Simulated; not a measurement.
# AlSi23HO48 defect cell: relaxing the atoms and phonons

Aim: for AlSi23HO48 defect cell, 2 runs in a chain (relaxing the atoms and phonons).

Computed with an electronic-structure code (DFT r2SCAN, scalar-relativistic, plane waves, PAW, unless a step's input says otherwise).

### Step 1. The starting structure

Symmetry: P1, No. 1, triclinic system. The conventional cell has a = 9.832 Å, b = 9.832 Å, c = 10.818 Å, α = 90.00°, β = 90.00°, γ = 120.00°. H (site symmetry 1) is surrounded by 1 O at 0.97 Å. O (site symmetry 1) has 1 H at 0.97 Å as nearest neighbours. Around Si (site symmetry 1) lie 4 O at 1.61 Å. Al (site symmetry 1) is surrounded by 4 O at 1.61 Å. Around O (site symmetry 1) lie 2 Si at 1.61 Å. Only part of the 73 independent sites is listed.

Coordinates:

```
H O Si Al
1.0
     9.83160    0.00000    0.00000
    -4.91580    8.51442    0.00000
     0.00000    0.00000   10.81820
H O Si Al
1 48 23 1
Direct
  0.12399 0.98691 0.01350
  0.20710 0.07310 0.05950
  0.07310 0.20710 0.94050
  0.86600 0.79290 0.89283
  0.07310 0.70710 0.94050
  0.13400 0.92690 0.77383
  0.29290 0.86600 0.10717
  0.13400 0.92690 0.27383
  0.79290 0.86600 0.10717
  0.36600 0.29290 0.89283
  0.29290 0.36600 0.10717
  0.42690 0.13400 0.22617
  0.92690 0.13400 0.22617
  0.92690 0.63400 0.22617
  0.57310 0.20710 0.94050
  0.36600 0.79290 0.89283
  0.42690 0.13400 0.72617
  0.70710 0.57310 0.05950
  0.92690 0.13400 0.72617
  0.92690 0.63400 0.72617
  0.20710 0.57310 0.05950
  0.70710 0.07310 0.05950
  0.86600 0.79290 0.39283
  0.57310 0.70710 0.94050
  0.36600 0.29290 0.39283
  0.20710 0.07310 0.55950
  0.86600 0.29290 0.89283
  0.13400 0.42690 0.77383
  0.29290 0.86600 0.60717
  0.13400 0.42690 0.27383
  0.07310 0.20710 0.44050
  0.63400 0.92690 0.77383
  0.79290 0.86600 0.60717
  0.07310 0.70710 0.44050
  0.63400 0.92690 0.27383
  0.63400 0.42690 0.77383
  0.79290 0.36600 0.10717
  0.29290 0.36600 0.60717
  0.63400 0.42690 0.27383
  0.36600 0.79290 0.39283
  0.42690 0.63400 0.22617
  0.57310 0.20710 0.44050
  0.86600 0.29290 0.39283
  0.42690 0.63400 0.72617
  0.70710 0.57310 0.55950
  0.57310 0.70710 0.44050
  0.20710 0.57310 0.55950
  0.70710 0.07310 0.55950
  0.79290 0.36600 0.60717
  0.23485 0.23485 0.00000
  0.00000 0.76515 0.83333
  0.23485 0.73485 0.00000
  0.73485 0.73485 0.00000
  0.50000 0.26515 0.83333
  0.00000 0.76515 0.33333
  0.76515 0.00000 0.16667
  0.26515 0.00000 0.66667
  0.00000 0.26515 0.83333
  0.76515 0.50000 0.16667
  0.50000 0.26515 0.33333
  0.26515 0.50000 0.16667
  0.00000 0.26515 0.33333
  0.76515 0.00000 0.66667
  0.73485 0.23485 0.00000
  0.50000 0.76515 0.83333
  0.23485 0.23485 0.50000
  0.76515 0.50000 0.66667
  0.26515 0.50000 0.66667
  0.23485 0.73485 0.50000
  0.50000 0.76515 0.33333
  0.73485 0.73485 0.50000
  0.73485 0.23485 0.50000
  0.26515 0.00000 0.16667
```

### Step 2. Relaxing the atoms: AlSi23HO48 defect cell, no spin

input.yaml

```yaml
crystal:
  lattice:
    - [9.8316, 0.0, 0.0]
    - [-4.9158, 8.51441536, 0.0]
    - [0.0, 0.0, 10.8182]
  atoms:
    - { symbol: H, position: [0.12398874, 0.98691234, 0.01350481] }
    - { symbol: O, position: [0.2071, 0.0731, 0.0595] }
    - { symbol: Si, position: [0.23485, 0.23485, 0.0] }
    - { symbol: Al, position: [0.26515, 0.0, 0.16666667] }
    - { symbol: O, position: [0.0731, 0.2071, 0.9405] }
    - { symbol: O, position: [0.866, 0.7929, 0.89283333] }
    - { symbol: O, position: [0.0731, 0.7071, 0.9405] }
    - { symbol: O, position: [0.134, 0.9269, 0.77383333] }
    - { symbol: O, position: [0.2929, 0.866, 0.10716667] }
    - { symbol: Si, position: [0.0, 0.76515, 0.83333333] }
    - { symbol: O, position: [0.134, 0.9269, 0.27383333] }
    - { symbol: O, position: [0.7929, 0.866, 0.10716667] }
    - { symbol: O, position: [0.366, 0.2929, 0.89283333] }
    - { symbol: Si, position: [0.23485, 0.73485, 0.0] }
    - { symbol: Si, position: [0.73485, 0.73485, 0.0] }
    - { symbol: O, position: [0.2929, 0.366, 0.10716667] }
    - { symbol: O, position: [0.4269, 0.134, 0.22616667] }
    - { symbol: O, position: [0.9269, 0.134, 0.22616667] }
    - { symbol: O, position: [0.9269, 0.634, 0.22616667] }
    - { symbol: Si, position: [0.5, 0.26515, 0.83333333] }
    - { symbol: O, position: [0.5731, 0.2071, 0.9405] }
    - { symbol: O, position: [0.366, 0.7929, 0.89283333] }
    - { symbol: Si, position: [0.0, 0.76515, 0.33333333] }
    - { symbol: Si, position: [0.76515, 0.0, 0.16666667] }
    - { symbol: Si, position: [0.26515, 0.0, 0.66666667] }
    - { symbol: Si, position: [0.0, 0.26515, 0.83333333] }
    - { symbol: O, position: [0.4269, 0.134, 0.72616667] }
    - { symbol: O, position: [0.7071, 0.5731, 0.0595] }
    - { symbol: O, position: [0.9269, 0.134, 0.72616667] }
    - { symbol: O, position: [0.9269, 0.634, 0.72616667] }
    - { symbol: O, position: [0.2071, 0.5731, 0.0595] }
    - { symbol: Si, position: [0.76515, 0.5, 0.16666667] }
    - { symbol: O, position: [0.7071, 0.0731, 0.0595] }
    - { symbol: O, position: [0.866, 0.7929, 0.39283333] }
    - { symbol: O, position: [0.5731, 0.7071, 0.9405] }
    - { symbol: Si, position: [0.5, 0.26515, 0.33333333] }
    - { symbol: Si, position: [0.26515, 0.5, 0.16666667] }
    - { symbol: Si, position: [0.0, 0.26515, 0.33333333] }
    - { symbol: O, position: [0.366, 0.2929, 0.39283333] }
    - { symbol: O, position: [0.2071, 0.0731, 0.5595] }
    - { symbol: O, position: [0.866, 0.2929, 0.89283333] }
    - { symbol: O, position: [0.134, 0.4269, 0.77383333] }
    - { symbol: O, position: [0.2929, 0.866, 0.60716667] }
    - { symbol: O, position: [0.134, 0.4269, 0.27383333] }
    - { symbol: Si, position: [0.76515, 0.0, 0.66666667] }
    - { symbol: O, position: [0.0731, 0.2071, 0.4405] }
    - { symbol: Si, position: [0.73485, 0.23485, 0.0] }
    - { symbol: O, position: [0.634, 0.9269, 0.77383333] }
    - { symbol: O, position: [0.7929, 0.866, 0.60716667] }
    - { symbol: O, position: [0.0731, 0.7071, 0.4405] }
    - { symbol: O, position: [0.634, 0.9269, 0.27383333] }
    - { symbol: O, position: [0.634, 0.4269, 0.77383333] }
    - { symbol: O, position: [0.7929, 0.366, 0.10716667] }
    - { symbol: O, position: [0.2929, 0.366, 0.60716667] }
    - { symbol: O, position: [0.634, 0.4269, 0.27383333] }
    - { symbol: Si, position: [0.5, 0.76515, 0.83333333] }
    - { symbol: O, position: [0.366, 0.7929, 0.39283333] }
    - { symbol: Si, position: [0.23485, 0.23485, 0.5] }
    - { symbol: Si, position: [0.76515, 0.5, 0.66666667] }
    - { symbol: Si, position: [0.26515, 0.5, 0.66666667] }
    - { symbol: O, position: [0.4269, 0.634, 0.22616667] }
    - { symbol: O, position: [0.5731, 0.2071, 0.4405] }
    - { symbol: Si, position: [0.23485, 0.73485, 0.5] }
    - { symbol: Si, position: [0.5, 0.76515, 0.33333333] }
    - { symbol: Si, position: [0.73485, 0.73485, 0.5] }
    - { symbol: O, position: [0.866, 0.2929, 0.39283333] }
    - { symbol: O, position: [0.4269, 0.634, 0.72616667] }
    - { symbol: O, position: [0.7071, 0.5731, 0.5595] }
    - { symbol: O, position: [0.5731, 0.7071, 0.4405] }
    - { symbol: O, position: [0.2071, 0.5731, 0.5595] }
    - { symbol: O, position: [0.7071, 0.0731, 0.5595] }
    - { symbol: O, position: [0.7929, 0.366, 0.60716667] }
    - { symbol: Si, position: [0.73485, 0.23485, 0.5] }
scf:
  occupations: { method: fixed }
output:
  forces: true
  stress: false
  eigenvalues: true
kpoints:
  mp_grid: { grid: [1, 1, 1] }
hamiltonian:
  xc: r2scan
relax:
  f_tol: 0.01
  max_steps: 100
```

Started as:

```console
$ dft run input.yaml --threads 8 --pin off --max-ram 16384MiB --backend cpu --events-out ev --progress --plain --runs-dir out
```

Output, shortened:

```text
Warning: RAYON_NUM_THREADS=8 ignored (pool sized by the plan → 8); use --threads N
[...]
Pseudopotentials: kind: paw
Pseudopotential: H, paw, valence charge 1, recommended cutoff 500 eV (meta_gga), H.paw
Pseudopotential: O, paw, valence charge 6, recommended cutoff 500 eV (meta_gga), O.paw
Pseudopotential: Si, paw, valence charge 4, recommended cutoff 500 eV (meta_gga), Si.paw
Pseudopotential: Al, paw, valence charge 3, recommended cutoff 500 eV (meta_gga), Al.paw
Functional definition: r2SCAN
[...]
Crystal: 73 atoms, lattice volume = 905.595 Å³
Basis set: ecut = 500 eV, 22965 PW (Γ), exchange–correlation on 288×288×320 points (64 copies of the dense FFT grid, shifted against one another)
Bands: 265, of which v1, the nominal top of the filled ones, is band 192 counted from 1 (191 counted from 0)
Symmetry: 1 space group operations
Space group: P1 (ITA 1), of the structure as read, at distance tolerance 9.7e-5 Å
k-points: 1
[...]
SCF iter   1: F=—  HF=-42635.582651 eV  |F-HF|=—  |Δ(HF+E_count)|=         —  Δρ=7.03e-3  dr2=4.64e-1  dr2_τ=6.52e0  ethr=1.77e-3  ⟨swp⟩=5.0  Hψ=1057  notcnv=0  defer=71
[...]
relax step   1: F+E_penalty+E_count = -42637.57951325 eV  Δ(F+E_penalty+E_count) = +0.000e0 eV  max|allowed force component| = 4.058e0 eV/Å  Δτ_max = 0.0000 Å  (7 SCF iters, dr2 threshold 2.50e-6 eV, accepted)
[...]
    - { symbol: O, position: [0.648647515904262, 0.44578133113060897, 0.2833769031177892] }
    - { symbol: Si, position: [0.5006694642368048, 0.7640624430900437, 0.8314965849080882] }
    - { symbol: O, position: [0.3655935050253374, 0.793800067601721, 0.38529675050265777] }
    - { symbol: Si, position: [0.23902746594156066, 0.23398923145907738, 0.4997078257056026] }
    - { symbol: Si, position: [0.7586977797806531, 0.49444651596351974, 0.6677093452927496] }
    - { symbol: Si, position: [0.27102212549513555, 0.49850880490641947, 0.6656354357582908] }
    - { symbol: O, position: [0.4301926073940854, 0.6325052294713971, 0.22191456489342548] }
    - { symbol: O, position: [0.5719853371525732, 0.20622621715459638, 0.4353865441805022] }
    - { symbol: Si, position: [0.2373906493516254, 0.7315710105007486, 0.49622069198675234] }
    - { symbol: Si, position: [0.5007768998505582, 0.7637929558441613, 0.329831636135222] }
    - { symbol: Si, position: [0.7300838904378313, 0.7299615412683949, 0.5013021136139149] }
    - { symbol: O, position: [0.8683444988992586, 0.29507205445525697, 0.3934903378803128] }
    - { symbol: O, position: [0.43459771414615117, 0.6273991818682796, 0.7276664357233312] }
    - { symbol: O, position: [0.6958243996532303, 0.566913753893791, 0.5636818205104736] }
    - { symbol: O, position: [0.569394468438387, 0.7059343234380537, 0.44090905541602926] }
    - { symbol: O, position: [0.2195494096132627, 0.5723961083818029, 0.5543831751590783] }
    - { symbol: O, position: [0.7030099935744992, 0.06855346497946349, 0.5540704794962966] }
    - { symbol: O, position: [0.7858264974880976, 0.35975395556206236, 0.6080768109686355] }
    - { symbol: Si, position: [0.7317753356528578, 0.23268495766679412, 0.4973222936814815] }
```

Wall time 5.1 min (8 threads of Arm Neoverse N1, shared host); peak memory 2.4 GiB.

Relaxation path:

```csv
step,E - E(step 1) (eV/cell),largest force component (eV/Å)
1,0.0000,4.0576
2,-0.9765,2.6304
3,-1.7148,0.7120
4,-1.8399,0.3599
5,-1.8676,0.4570
6,-1.9067,0.1655
7,-1.9227,0.1868
8,-1.9257,0.6151
9,-1.9413,0.0495
10,-1.9413,0.0494
11,-1.9407,0.0967
12,-1.9425,0.0148
13,-1.9428,0.0115
14,-1.9428,0.0046
```

Step 1 is the start. Step 11 was tried and not accepted.

### Step 3. Phonons

It takes the final geometry of step 2.

input.yaml

```yaml
crystal:
  lattice:
    - [9.8316, 0.0, 0.0]
    - [-4.9158, 8.51441536, 0.0]
    - [0.0, 0.0, 10.8182]
  atoms:
    - { symbol: H, position: [0.0570663266, 0.9998881096, 0.0751973245] }
    - { symbol: O, position: [0.1707060979, 0.0598289186, 0.0612672697] }
    - { symbol: Si, position: [0.2264425191, 0.2365314259, -0.0024646423] }
    - { symbol: Al, position: [0.2750341783, -0.0025478411, 0.1752584819] }
    - { symbol: O, position: [0.0668906321, 0.2113889446, 0.9376585368] }
    - { symbol: O, position: [0.8684310308, 0.7927972751, 0.8890709197] }
    - { symbol: O, position: [0.0693950753, 0.6999275873, 0.938887949] }
    - { symbol: O, position: [0.1353827309, 0.9217344399, 0.7706349605] }
    - { symbol: O, position: [0.299628327, 0.8593619603, 0.1009679063] }
    - { symbol: Si, position: [0.0002573894, 0.7596462556, 0.8299819316] }
    - { symbol: O, position: [0.1374417675, 0.931663184, 0.2900418084] }
    - { symbol: O, position: [0.8160849815, 0.8818877284, 0.1000985342] }
    - { symbol: O, position: [0.3585844196, 0.2770797377, 0.8959354361] }
    - { symbol: Si, position: [0.2340923899, 0.7290348117, -0.0032505233] }
    - { symbol: Si, position: [0.7401734642, 0.7397282211, -0.001511016] }
    - { symbol: O, position: [0.290560578, 0.3609280757, 0.1082317123] }
    - { symbol: O, position: [0.4441454519, 0.1639855645, 0.2124450033] }
    - { symbol: O, position: [0.9340799028, 0.137765454, 0.2270698617] }
    - { symbol: O, position: [0.938045553, 0.6428555907, 0.2228310154] }
    - { symbol: Si, position: [0.4980281222, 0.2578961479, 0.8340909334] }
    - { symbol: O, position: [0.5700568652, 0.2006289128, 0.9422318414] }
    - { symbol: O, position: [0.3586126238, 0.7833220368, 0.8834506394] }
    - { symbol: Si, position: [0.0036337412, 0.7657833437, 0.3380962036] }
    - { symbol: Si, position: [0.7729036679, 0.0049688561, 0.1654291953] }
    - { symbol: Si, position: [0.2674143547, -0.0042872995, 0.663310919] }
    - { symbol: Si, position: [-0.0041943081, 0.27132615, 0.8284441506] }
    - { symbol: O, position: [0.4288046475, 0.129746246, 0.7247742877] }
    - { symbol: O, position: [0.7086773868, 0.5795133778, 0.0630243172] }
    - { symbol: O, position: [0.9231770567, 0.1374478934, 0.72307999] }
    - { symbol: O, position: [0.9239240235, 0.6281913145, 0.7234231359] }
    - { symbol: O, position: [0.2051699067, 0.5636047727, 0.0531519501] }
    - { symbol: Si, position: [0.7716620571, 0.508628578, 0.1697434761] }
    - { symbol: O, position: [0.7153466776, 0.0789093182, 0.0589322735] }
    - { symbol: O, position: [0.8610905265, 0.7830870224, 0.3951377873] }
    - { symbol: O, position: [0.5775952952, 0.7162915914, 0.9441102527] }
    - { symbol: Si, position: [0.5072002228, 0.276924356, 0.3294122423] }
    - { symbol: Si, position: [0.2654455405, 0.4994384678, 0.1653012005] }
    - { symbol: Si, position: [0.0042635535, 0.2687540731, 0.3357108878] }
    - { symbol: O, position: [0.3717192547, 0.301111482, 0.3935134698] }
    - { symbol: O, position: [0.2098321933, 0.0698946347, 0.5565036222] }
    - { symbol: O, position: [0.8643039636, 0.3013194231, 0.8904220747] }
    - { symbol: O, position: [0.1342869726, 0.431389187, 0.7699604722] }
    - { symbol: O, position: [0.2978241846, 0.8631177512, 0.6039223037] }
    - { symbol: O, position: [0.1370406927, 0.4311082692, 0.2750173446] }
    - { symbol: Si, position: [0.7626852382, -0.0007362973, 0.6633928697] }
    - { symbol: O, position: [0.0765044199, 0.2093746577, 0.4426154543] }
    - { symbol: Si, position: [0.7358653237, 0.2391674981, 0.0012110481] }
    - { symbol: O, position: [0.6315067713, 0.9272764305, 0.7710430124] }
    - { symbol: O, position: [0.7924336461, 0.86463626, 0.607110272] }
    - { symbol: O, position: [0.0693274789, 0.6956421773, 0.4438037851] }
    - { symbol: O, position: [0.6392806533, 0.9234297596, 0.2695592139] }
    - { symbol: O, position: [0.6302933931, 0.4236152858, 0.7781989993] }
    - { symbol: O, position: [0.7928167149, 0.3706862593, 0.1080909522] }
    - { symbol: O, position: [0.294603504, 0.3588658101, 0.6124529576] }
    - { symbol: O, position: [0.6486475159, 0.4457813311, 0.2833769031] }
    - { symbol: Si, position: [0.5006694642, 0.7640624431, 0.8314965849] }
    - { symbol: O, position: [0.365593505, 0.7938000676, 0.3852967505] }
    - { symbol: Si, position: [0.2390274659, 0.2339892315, 0.4997078257] }
    - { symbol: Si, position: [0.7586977798, 0.494446516, 0.6677093453] }
    - { symbol: Si, position: [0.2710221255, 0.4985088049, 0.6656354358] }
    - { symbol: O, position: [0.4301926074, 0.6325052295, 0.2219145649] }
    - { symbol: O, position: [0.5719853372, 0.2062262172, 0.4353865442] }
    - { symbol: Si, position: [0.2373906494, 0.7315710105, 0.496220692] }
    - { symbol: Si, position: [0.5007768999, 0.7637929558, 0.3298316361] }
    - { symbol: Si, position: [0.7300838904, 0.7299615413, 0.5013021136] }
    - { symbol: O, position: [0.8683444989, 0.2950720545, 0.3934903379] }
    - { symbol: O, position: [0.4345977141, 0.6273991819, 0.7276664357] }
    - { symbol: O, position: [0.6958243997, 0.5669137539, 0.5636818205] }
    - { symbol: O, position: [0.5693944684, 0.7059343234, 0.4409090554] }
    - { symbol: O, position: [0.2195494096, 0.5723961084, 0.5543831752] }
    - { symbol: O, position: [0.7030099936, 0.068553465, 0.5540704795] }
    - { symbol: O, position: [0.7858264975, 0.3597539556, 0.608076811] }
    - { symbol: Si, position: [0.7317753357, 0.2326849577, 0.4973222937] }
scf:
  occupations: { method: fixed }
output:
  stress: false
  eigenvalues: true
kpoints:
  mp_grid: { grid: [1, 1, 1] }
hamiltonian:
  xc: r2scan
phonons:
  supercell: [1, 1, 1]
  displaced_sites: [0, 1]
  amplitude: 0.01
```

Started as:

```console
$ dft run input.yaml --threads 8 --pin off --max-ram 16384MiB --backend cpu --events-out ev --progress --plain --runs-dir out
```

Output, shortened:

```text
Warning: RAYON_NUM_THREADS=8 ignored (pool sized by the plan → 8); use --threads N
[...]
[... 6 set-up lines as earlier in the session ...]
[...]
Crystal: 73 atoms, lattice volume = 905.595 Å³
Basis set: ecut = 500 eV, 22965 PW (Γ), exchange–correlation on 432×432×480 points (216 copies of the dense FFT grid, shifted against one another)
Bands: 265, of which v1, the nominal top of the filled ones, is band 192 counted from 1 (191 counted from 0)
[... 1 set-up line as earlier in the session ...]
k-points: 1
[...]
  symmetry images taken by strict's conditions (phonons.symmetry_images: auto; settled by no image being taken that strict refuses)
  force constants formed among 2 of 73 sites (H 0, O 1); the other 71 at rest. The modes move the named sites alone.
  the frequencies, the zero-point energy and the sums are of the block with the acoustic sum rule laid on its rows. Row sums over every site: 5.4e-4 eV/Å² at the most
  transpose residual: 7.9e-3 eV/Å²
  largest component of a force at the reference: 3.7e-3 eV/Å on a named site, 4.6e-3 eV/Å on a site at rest
  frequencies among the named sites at Γ of the cell (cm⁻¹): 275.53 431.38 568.66 699.81 1180.27 3498.99
  unstable modes among the named sites: 0
  frequencies as built, with no sum rule (cm⁻¹): 275.53 431.38 568.65 699.81 1180.28 3498.99
  zero-point energy: 0.412536 eV/cell   skipped modes (ω ≤ 0): 0
  not written: the harmonic force-constant file, the file of eigenvectors (these modes' are written with the force constants), the density of states and the dispersion, which are of every site
```

It took 8.5 min on 8 threads of Arm Neoverse N1, shared host; peak memory 6.1 GiB.

### Step 4. The runs side by side

| step | energy (eV) | gap on the mesh (eV) | time |
| --- | --- | --- | --- |
| 2 | -42639.522 | 6.28 | 5.1 min |

| quantity | value |
| --- | --- |
| local modes (step 3) | 276, 431, 569, 700, 1180, 3499 cm⁻¹ |

What this shows: The modes of step 3 move 2 of the 73 atoms alone, the rest held, so they are local, harmonic estimates and the soft ones are least sound.

These are semilocal Kohn-Sham gaps, which aren't the measured quantity. Such gaps usually fall short of the measured ones.
